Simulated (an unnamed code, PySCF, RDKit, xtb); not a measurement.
# Solving CH4AlClGa+, step by step, part 2 of 2

Only the formula CH4AlClGa+ is given (charge +1). Aim: find the structure of lowest free energy at 298.15 K, then its properties.

xtb, the unnamed code and PySCF; isolated molecules.

### Step 11. c264a at MP2/def2-TZVPP

Input file input.yaml:

```yaml
crystal:
  periodic: [false, false, false]
  atoms:
    - {symbol: C, position_ang: [-1.204761, -0.090926, -0.777835]}
    - {symbol: Al, position_ang: [1.948004, 2.828628, 0.677551]}
    - {symbol: Cl, position_ang: [1.402295, 4.586714, -0.285393]}
    - {symbol: Ga, position_ang: [0.184727, 1.089718, -0.103097]}
    - {symbol: H, position_ang: [-0.744946, -0.978393, -1.244084]}
    - {symbol: H, position_ang: [-1.854687, -0.412913, 0.053102]}
    - {symbol: H, position_ang: [-1.810705, 0.443344, -1.528711]}
    - {symbol: H, position_ang: [3.107150, 2.479474, 1.660120]}
basis:
  gaussian:
    orbitals: def2-TZVPP
total_charge: 1
magnetization:
  spin_polarized: false
  initial_magnetization: 0
correlation:
  method: mp2
  frozen_orbitals: {Ga: 9, C: 1, H: 0, Cl: 5, Al: 5}
```

Launch:

```console
dft run input.yaml --threads 2 --pin off --max-ram 4350MiB --events-out events.jsonl --progress --plain --runs-dir runs
```

The program printed, cut to the lines that bear on the results:

```text
Warning: RAYON_NUM_THREADS=2 ignored (pool sized by the plan → 2); use --threads N
Functional definition: HF
  name "HF"
[...]
1313 factors; integrals over basis functions are off by at most 1.2e-3 eV
[...]
mean field -72511.31629797 eV, -2664.7417240149 hartree, gradient 1.4e-6 eV, S^2 0.000000; 0 other end points of the search recorded, 0 dependent functions left out
20 core orbitals not correlated: weight in the atoms' cores, before any rotation towards them, 1.000 or more for the frozen orbitals, at most 0.000 for the correlated occupied ones
reference -72511.31629797 eV, -2664.7417240149 hartree; 15, 15 occupied and 184, 184 virtual orbitals, 1313 factors
second order -17.15870095 eV of doubles, -0.00000000 eV of singles
Total energy: -72528.47499892 eV, -2665.3722946442 hartree
```

Wall time 4.8 s (2 threads of Arm Neoverse V2, shared host).

### Step 12. c395a at CCSD(T)/def2-SVP

Input file input.yaml:

```yaml
crystal:
  periodic: [false, false, false]
  atoms:
    - symbol: C
      position_ang: [-0.416228, 0.102276, -1.155647]
    - symbol: Al
      position_ang: [0.731105, 1.110165, 0.009838]
    - symbol: Cl
      position_ang: [2.647504, 0.905809, 0.804574]
    - symbol: Ga
      position_ang: [0.122666, 3.396425, 1.115008]
    - symbol: H
      position_ang: [-0.675777, 0.687866, -2.053724]
    - symbol: H
      position_ang: [0.090297, -0.823610, -1.473234]
    - symbol: H
      position_ang: [-1.355713, -0.167499, -0.644350]
    - symbol: H
      position_ang: [-0.052013, 4.766195, 1.869530]
basis:
  gaussian:
    orbitals: def2-SVP
total_charge: 1
correlation:
  method: ccsd_t
  frozen_orbitals: {Ga: 9, C: 1, H: 0, Cl: 5, Al: 5}
```

Launch:

```console
dft run input.yaml --threads 2 --pin off --max-ram 4350MiB --events-out events.jsonl --progress --plain --runs-dir runs
```

The program printed, cut to the lines that bear on the results:

```text
Warning: RAYON_NUM_THREADS=2 ignored (pool sized by the plan → 2); use --threads N
Functional definition: HF
  name "HF"
[...]
995 factors; integrals over basis functions are off by at most 9.6e-4 eV
[...]
mean field -72496.65887077 eV, -2664.2030735005 hartree, gradient 1.1e-6 eV, S^2 0.000000; 0 other end points of the search recorded, 0 dependent functions left out
20 core orbitals not correlated: weight in the atoms' cores, before any rotation towards them, 1.000 or more for the frozen orbitals, at most 0.000 for the correlated occupied ones
reference -72496.65887077 eV, -2664.2030735005 hartree; 15, 15 occupied and 67, 67 virtual orbitals, 995 factors
second order -14.17022958 eV of doubles, -0.00000000 eV of singles
cycle   1  -14.53027843 eV  change   -3.6e-1 eV  update   9.9e-2
[...]
cycle   9  -15.08800400 eV  change   -1.3e-5 eV  update   2.2e-5
perturbative correction -0.44160206 eV, -0.0162285765 hartree
Total energy: -72512.18847684 eV, -2664.7737759971 hartree
```

It took 6 s on 2 threads of Arm Neoverse V2, shared host.

### Step 13. Putting it together

Energies in kcal/mol from c815a; G adds the thermal terms to the CCSD(T)/def2-SVP + MP2/def2-TZVPP - MP2/def2-SVP energy. The columns left of the relaxed level are at the tight-binding geometries.

| label | SMILES | spin | GFN2-xTB | HF/STO-3G | r2SCAN-D4/def2-SVP | B3LYP-D3(BJ)/def2-SVP | HF/def2-SVP | MP2/def2-SVP | CCSD(T)/def2-SVP + MP2/def2-TZVPP - MP2/def2-SVP | G | share at equilibrium | T1 |
| --- | --- | --- | --- | --- | --- | --- | --- | --- | --- | --- | --- | --- |
| c815a | [CH2]1[AlH][Cl][GaH]1 ‡ | singlet | 0.0 | 0.0 | 0.0 | 0.0 | 0.0 | 0.0 | 0.0 | 0.0 | 82.0 % | 0.012 |
| c264a | [CH3][Ga+][AlH][Cl] | singlet | -20.6 | 18.0 | 0.9 | -2.0 | -3.4 | 2.0 | -0.1 | 1.1 | 12.8 % | 0.012 |
| c395a | [CH3][Al]([Cl])[GaH+] | singlet | -14.5 | 26.7 | 3.2 | -1.3 | -2.2 | 3.9 | 1.5 | 1.6 | 5.3 % | 0.012 |
| c495a | [CH3][AlH][Ga+][Cl] | singlet | -22.3 | 9.1 | 1.0 | 2.3 | 3.4 | 8.1 | 6.8 | 7.1 | < 0.1 % | 0.013 |

‡ marks the bonded skeleton alone, with all bonds drawn single: no Lewis structure was assigned that passes a check against the bond lengths.

Lowest found: c815a, `[CH2]1[AlH][Cl][GaH]1` ‡, a singlet of point group Cs. Bond lengths: C1–Al2 1.958 Å, Al2–Cl3 2.240 Å, C1–Ga4 1.950 Å, Cl3–Ga4 2.501 Å, C1–H5 1.105 Å, C1–H6 1.105 Å, Ga4–H7 1.539 Å, Al2–H8 1.555 Å. Some angles: C1–Al2–Cl3 95.6°, Al2–C1–Ga4 99.0°, Al2–Cl3–Ga4 77.4°, C1–Ga4–Cl3 87.9°, C1–Al2–H8 144.8°, Cl3–Al2–H8 119.7°, Al2–C1–H5 115.1°, Al2–C1–H6 115.2°, Ga4–C1–H5 110.5°, Ga4–C1–H6 110.5°.

```xyz
8

C    -0.6285    1.1695    0.3958
Al    1.1055    2.0520    0.6119
Cl    1.8905    1.4877   -1.4090
Ga   -0.3886    0.4586   -1.4038
H    -1.5055    1.8415    0.4326
H    -0.8318    0.3515    1.1111
H    -0.5906   -0.2481   -2.7554
H     1.9922    2.8915    1.5752
```

‡ marks the bonded skeleton alone, with all bonds drawn single: no Lewis structure was assigned that passes a check against the bond lengths.

### Step 14. Density, orbitals and dipole (PBE0/def2-TZVPD)

Input file input.yaml:

```yaml
crystal:
  periodic: [false, false, false]
  atoms:
    - {symbol: C, position_ang: [-0.628464, 1.169459, 0.395810]}
    - {symbol: Al, position_ang: [1.105517, 2.051993, 0.611874]}
    - {symbol: Cl, position_ang: [1.890513, 1.487685, -1.409020]}
    - {symbol: Ga, position_ang: [-0.388628, 0.458636, -1.403785]}
    - {symbol: H, position_ang: [-1.505469, 1.841484, 0.432569]}
    - {symbol: H, position_ang: [-0.831774, 0.351457, 1.111097]}
    - {symbol: H, position_ang: [-0.590552, -0.248145, -2.755396]}
    - {symbol: H, position_ang: [1.992182, 2.891480, 1.575195]}
basis:
  gaussian:
    orbitals: def2-TZVPD
total_charge: 1
hamiltonian:
  xc: {name: PBE0}
output:
  forces: true
  orbitals: {seedname: orbitals}
```

Launch:

```console
dft run input.yaml --threads 2 --pin off --max-ram 4350MiB --events-out events.jsonl --progress --plain --runs-dir runs
```

The program printed, cut to the lines that bear on the results:

```text
Warning: RAYON_NUM_THREADS=2 ignored (pool sized by the plan → 2); use --threads N
Functional definition: PBE0
  name "PBE0"
[...]
1404 factors; their error is unknown
[...]
mean field -72580.13321590 eV, -2667.2706991032 hartree, gradient 1.6e-5 eV, S^2 0.000000; 0 other end points of the search recorded, 0 dependent functions left out
[...]
reference -72580.13325736 eV, -2667.2707006269 hartree; 35, 35 occupied and 181, 181 virtual orbitals, 1404 factors
[...]
Atom 3 at    -0.388628     0.458636    -1.403785 Å, force     0.177986     0.176951     0.211634 eV/Å
Atom 4 at    -1.505469     1.841484     0.432569 Å, force     0.250445    -0.183042    -0.008364 eV/Å
Atom 5 at    -0.831774     0.351457     1.111097 Å, force     0.062966     0.231283    -0.197274 eV/Å
Atom 6 at    -0.590552    -0.248145    -2.755396 Å, force     0.017852     0.040720     0.071701 eV/Å
Atom 7 at     1.992182     2.891480     1.575195 Å, force     0.008806     0.013258     0.020738 eV/Å
Dipole moment:    -0.336209     0.026235     0.392097 e Å
```

Wall time 9 s (2 threads of Arm Neoverse V2, shared host); peak memory 0.67 GiB.

### Step 15. Frequencies after a tight-binding relaxation (GFN2-xTB)

Input file start.xyz:

```xyz
8
c815a
C     -0.628464     1.169459     0.395810
Al     1.105517     2.051993     0.611874
Cl     1.890513     1.487685    -1.409020
Ga    -0.388628     0.458636    -1.403785
H     -1.505469     1.841484     0.432569
H     -0.831774     0.351457     1.111097
H     -0.590552    -0.248145    -2.755396
H      1.992182     2.891480     1.575195
```

Launch:

```console
xtb start.xyz --gfn 2 --ohess tight --chrg 1
```

The program printed, cut to the lines that bear on the results:

```text
[...]
         ::                     SUMMARY                     ::
         :::::::::::::::::::::::::::::::::::::::::::::::::::::
         :: total energy             -10.595274852617 Eh    ::
         :: gradient norm              0.000168415842 Eh/a0 ::
         :: HOMO-LUMO gap              3.249080931379 eV    ::
         ::.................................................::
         :: SCC energy               -10.656044876745 Eh    ::
         :: -> isotropic ES            0.134709565286 Eh    ::
         :: -> anisotropic ES         -0.014289478934 Eh    ::
         :: -> anisotropic XC         -0.006501891685 Eh    ::
         :: -> dispersion             -0.004369293695 Eh    ::
         :: repulsion energy           0.060770024128 Eh    ::
         :: add. restraining           0.000000000000 Eh    ::
         :: total charge               1.000000000000 e     ::
         :::::::::::::::::::::::::::::::::::::::::::::::::::::
[...]
          | TOTAL ENERGY              -10.595274852631 Eh   |
          | TOTAL ENTHALPY            -10.550448603418 Eh   |
          | TOTAL FREE ENERGY         -10.590810662576 Eh   |
          | GRADIENT NORM               0.000168391846 Eh/α |
[...]
```

### Step 16. Electronic excitations (TD-B3LYP/def2-SVPD)

An in-house driver calls PySCF's response routines at TD-B3LYP/def2-SVPD; it has no typed input.

The program printed:

```text
coarse grid: 35152 points
cycle   1  E = -2667.3025749522  dE = -7.895e-02  |g| = 7.201e-01  |ddm| = 3.460e+00
cycle   2  E = -2667.2179494840  dE =  8.463e-02  |g| = 9.934e-01  |ddm| = 2.372e+00
cycle   3  E = -2667.3979109927  dE = -1.800e-01  |g| = 6.588e-02  |ddm| = 1.425e+00
cycle   4  E = -2667.3990449506  dE = -1.134e-03  |g| = 4.255e-02  |ddm| = 1.760e-01
cycle   5  E = -2667.3995302317  dE = -4.853e-04  |g| = 5.726e-03  |ddm| = 4.772e-02
cycle   6  E = -2667.3995399459  dE = -9.714e-06  |g| = 1.753e-03  |ddm| = 1.289e-02
final grid: 69624 points
cycle   7  E = -2667.3994965947  dE =  2.226e-07  |g| = 2.139e-03  |ddm| = 6.137e-03
cycle   8  E = -2667.3994957367  dE =  8.580e-07  |g| = 2.889e-03  |ddm| = 6.221e-03
cycle   9  E = -2667.3994977101  dE = -1.973e-06  |g| = 3.384e-04  |ddm| = 3.436e-03
cycle  10  E = -2667.3994977456  dE = -3.552e-08  |g| = 4.554e-05  |ddm| = 4.771e-04
cycle  11  E = -2667.3994977460  dE = -3.943e-10  |g| = 5.386e-06  |ddm| = 5.249e-05
converged SCF energy = -2667.3994977460

Static polarisability (au): isotropic 69.765, principal 50.202 70.745 88.346

Singlet excitations
state   eV       nm        f      main configurations
  1   5.0867    243.7   0.00003   H->L 0.98
  2   5.6609    219.0   0.00074   H->L+1 0.98
  3   5.9720    207.6   0.00046   H-1->L 0.99
  4   6.5712    188.7   0.09285   H->L+3 0.48, H->L+2 0.43
  5   6.5822    188.4   0.00000   H-1->L+1 0.99
  6   6.6528    186.4   0.04060   H->L+3 0.38, H-2->L 0.37, H->L+2 0.20
  7   6.7345    184.1   0.00000   H-3->L 0.93
  8   6.7523    183.6   0.10694   H-2->L 0.52, H->L+2 0.27, H->L+3 0.12

Triplet excitations (Tamm-Dancoff, eV): 4.8796 5.3391 5.6369
```

The roots found:

| excited state | energy (eV) | strength |
| --- | --- | --- |
| 1 | 5.087 | 0.0000 |
| 2 | 5.661 | 0.0007 |
| 3 | 5.972 | 0.0005 |
| 4 | 6.571 | 0.0929 |
| 5 | 6.582 | 0.0000 |
| 6 | 6.653 | 0.0406 |
| 7 | 6.734 | 0.0000 |
| 8 | 6.752 | 0.1069 |

### Step 17. NMR shieldings (GIAO PBE0/pcSseg-1)

An in-house driver calls PySCF's response routines at GIAO PBE0/pcSseg-1; it has no typed input.

The program printed:

```text
coarse grid: 35152 points
cycle   1  E = -2666.8702958285  dE = -1.080e-01  |g| = 1.071e+00  |ddm| = 2.762e+00
cycle   2  E = -2666.7938093028  dE =  7.649e-02  |g| = 1.291e+00  |ddm| = 1.505e+00
cycle   3  E = -2666.9915597475  dE = -1.978e-01  |g| = 7.870e-02  |ddm| = 8.772e-01
cycle   4  E = -2666.9923845748  dE = -8.248e-04  |g| = 4.933e-02  |ddm| = 1.174e-01
cycle   5  E = -2666.9930413801  dE = -6.568e-04  |g| = 6.959e-03  |ddm| = 4.705e-02
cycle   6  E = -2666.9930518801  dE = -1.050e-05  |g| = 1.471e-03  |ddm| = 8.147e-03
cycle   7  E = -2666.9930523895  dE = -5.094e-07  |g| = 3.209e-04  |ddm| = 1.944e-03
final grid: 69624 points
cycle   8  E = -2666.9930203444  dE = -1.822e-08  |g| = 3.445e-04  |ddm| = 1.022e-03
cycle   9  E = -2666.9930203301  dE =  1.428e-08  |g| = 4.377e-04  |ddm| = 6.870e-04
cycle  10  E = -2666.9930203715  dE = -4.135e-08  |g| = 4.650e-05  |ddm| = 3.769e-04
cycle  11  E = -2666.9930203721  dE = -5.857e-10  |g| = 8.476e-06  |ddm| = 4.858e-05
converged SCF energy = -2666.9930203721

GIAO shielding tensors (ppm)
atom      isotropic    diamagn.    paramagn.     s11        s22        s33       span
  0 C      164.477     260.050     -95.573    128.987    172.409    192.035     63.048
  1 Al     331.084     793.094    -462.010    167.543    322.911    502.799    335.256
  2 Cl     647.231    1148.526    -501.295    494.662    657.239    789.793    295.131
  3 Ga    1313.836    2637.423   -1323.586    719.388   1122.157   2099.964   1380.576
  4 H       29.377      27.832       1.545     24.423     26.250     37.459     13.036
  5 H       29.378      30.772      -1.395     24.422     26.250     37.461     13.039
  6 H       24.286      25.299      -1.013     17.671     18.163     37.023     19.352
  7 H       25.364      25.244       0.120     21.803     22.300     31.990     10.187
```

Isotropic shieldings (absolute, not shifts):

| atoms | shielding (ppm) |
| --- | --- |
| C1 | 164.5 |
| Al2 | 331.1 |
| Cl3 | 647.2 |
| Ga4 | 1313.8 |
| H5 | 29.38 |
| H6 | 29.38 |
| H7 | 24.29 |
| H8 | 25.36 |

### Step 18. One electron fewer at the same geometry (PBE0/def2-TZVPD)

input.yaml, as its differences from that of step 14:

```diff
@@ -14,7 +14,7 @@
     orbitals: def2-TZVPD
-total_charge: 1
+total_charge: 2
+magnetization:
+  spin_polarized: true
+  initial_magnetization: 1
 hamiltonian:
-  xc: {name: PBE0}
-output:
-  forces: true
-  orbitals: {seedname: orbitals}
+  xc: pbe0
```

Launch:

```console
dft run input.yaml --threads 2 --pin off --max-ram 4350MiB --events-out events.jsonl --progress --plain --runs-dir runs
```

The program printed, cut to the lines that bear on the results:

```text
Warning: RAYON_NUM_THREADS=2 ignored (pool sized by the plan → 2); use --threads N
Functional definition: PBE0
  name "PBE0"
[...]
1404 factors; their error is unknown
[...]
mean field -72564.94543812 eV, -2666.7125585641 hartree, gradient 4.4e-5 eV, S^2 0.767093; 2 other end points of the search recorded, 0 dependent functions left out
reference -72564.94547505 eV, -2666.7125599213 hartree; 35, 34 occupied and 181, 182 virtual orbitals, 1404 factors
Total energy: -72564.94547505 eV, -2666.7125599213 hartree
```

Run time: 20 s. Hardware: 2 threads of Arm Neoverse V2, shared host; peak memory 0.85 GiB.

Difference from the parent: 15.19 eV.

### Step 19. One electron more at the same geometry (PBE0/def2-TZVPD)

input.yaml, as its differences from that of step 18:

```diff
@@ -14,3 +14,2 @@
     orbitals: def2-TZVPD
-total_charge: 2
 magnetization:
@@ -19,2 +18,4 @@
 hamiltonian:
-  xc: pbe0
+  xc: {name: PBE0}
+scf:
+  lower_state_search: off
```

Launch:

```console
dft run input.yaml --threads 2 --pin off --max-ram 4350MiB --events-out events.jsonl --progress --plain --runs-dir runs
```

The program printed, cut to the lines that bear on the results:

```text
Warning: RAYON_NUM_THREADS=2 ignored (pool sized by the plan → 2); use --threads N
Functional definition: PBE0
  name "PBE0"
[...]
1404 factors; their error is unknown
[...]
mean field -72585.03515393 eV, -2667.4508420029 hartree, gradient 9.5e-6 eV, S^2 0.754826; 0 other end points of the search recorded, 0 dependent functions left out
reference -72585.03520148 eV, -2667.4508437503 hartree; 36, 35 occupied and 180, 181 virtual orbitals, 1404 factors
Total energy: -72585.03520148 eV, -2667.4508437503 hartree
Checks for a lower state left out: stability, starts, cluster_reference, orbital_swaps, neighbouring_geometries, increment
```

Run time: 9.9 s. Hardware: 2 threads of Arm Neoverse V2, shared host; peak memory 0.78 GiB.

Parent less the species with the added electron: 4.90 eV.

### Step 20. The triplet at the same geometry (PBE0/def2-TZVPD)

input.yaml, as its differences from that of step 19:

```diff
@@ -16,6 +16,5 @@
   spin_polarized: true
-  initial_magnetization: 1
+  initial_magnetization: 2
 hamiltonian:
-  xc: {name: PBE0}
-scf:
-  lower_state_search: off
+  xc: pbe0
+total_charge: 1
```

Launch:

```console
dft run input.yaml --threads 2 --pin off --max-ram 4350MiB --events-out events.jsonl --progress --plain --runs-dir runs
```

The program printed, cut to the lines that bear on the results:

```text
Warning: RAYON_NUM_THREADS=2 ignored (pool sized by the plan → 2); use --threads N
Functional definition: PBE0
  name "PBE0"
[...]
1404 factors; their error is unknown
[...]
mean field -72575.06660084 eV, -2667.0845044340 hartree, gradient 2.1e-5 eV, S^2 2.009031; 7 other end points of the search recorded, 0 dependent functions left out
reference -72575.06664196 eV, -2667.0845059450 hartree; 36, 34 occupied and 180, 182 virtual orbitals, 1404 factors
Total energy: -72575.06664196 eV, -2667.0845059450 hartree
```

It took 35 s on 2 threads of Arm Neoverse V2, shared host; peak memory 0.93 GiB.

It lies 5.07 eV above the singlet.

### Step 21. Summary of results

The summary covers parts 1 to 2.

| quantity | value |
| --- | --- |
| lowest structure found | [CH2]1[AlH][Cl][GaH]1 ‡, singlet, Cs |
| next finalist | [CH3][Ga+][AlH][Cl], singlet, 1.1 kcal/mol higher in G |
| share at equilibrium, among the finalists | 82.0 % |
| funnel | 76 starts, 43 minima at GFN2-xTB, 14 screening runs, 1 rescued, 5 relaxed, 4 ranked |
| harmonic wavenumbers, lowest and highest (B3LYP-D3(BJ)/def2-SVP) | 48 and 3100 cm⁻¹ |
| rotational constants, same geometry | 0.1362, 0.07551, 0.04902 cm⁻¹ |
| HOMO energy (PBE0/def2-TZVPD) | -13.22 eV |
| LUMO energy (PBE0/def2-TZVPD) | -6.56 eV |
| HOMO–LUMO gap (PBE0/def2-TZVPD) | 6.66 eV |
| lowest excitation (TD-B3LYP/def2-SVPD) | 5.09 eV (f = 0.000) |
| strongest of the states computed, same level | 6.75 eV (f = 0.107) |
| lowest triplet excitation, same level, Tamm-Dancoff | 4.88 eV |
| vertical ionisation energy | 15.19 eV |
| vertical recombination energy (electron added) | 4.90 eV |
| vertical triplet less singlet | +5.07 eV |

**Reading.** The search ends on `[CH2]1[AlH][Cl][GaH]1` ‡. Its margin of 1.1 kcal/mol is inside the likely error of CCSD(T)/def2-SVP + MP2/def2-TZVPP - MP2/def2-SVP with harmonic terms (about 1.5 kcal/mol), so the order of the first two is not settled. The thermal terms turn the order: in electronic energy alone `[CH3][Ga+][AlH][Cl]` is lowest. With modes this soft, harmonic terms can't settle so small a difference. HF/STO-3G, r2SCAN-D4/def2-SVP and MP2/def2-SVP already put its bonding pattern lowest among the structures in one piece; GFN2-xTB favours the singlet [CH3][AlH][Ga+][Cl] (c974b, not a finalist); B3LYP-D3(BJ)/def2-SVP and HF/def2-SVP favour the singlet [CH3][Ga+][AlH][Cl]. A loose complex, c869, lay +2.9 kcal/mol from the best structure in one piece at the screening level; it was neither relaxed nor ranked, and may be the true minimum. The search is not exhaustive (a finite list of starts, one conformer a finalist), so a lower isomer can't be ruled out. Patterns outside the rules of the enumeration were met only by chance.

‡ marks the bonded skeleton alone, with all bonds drawn single: no Lewis structure was assigned that passes a check against the bond lengths.
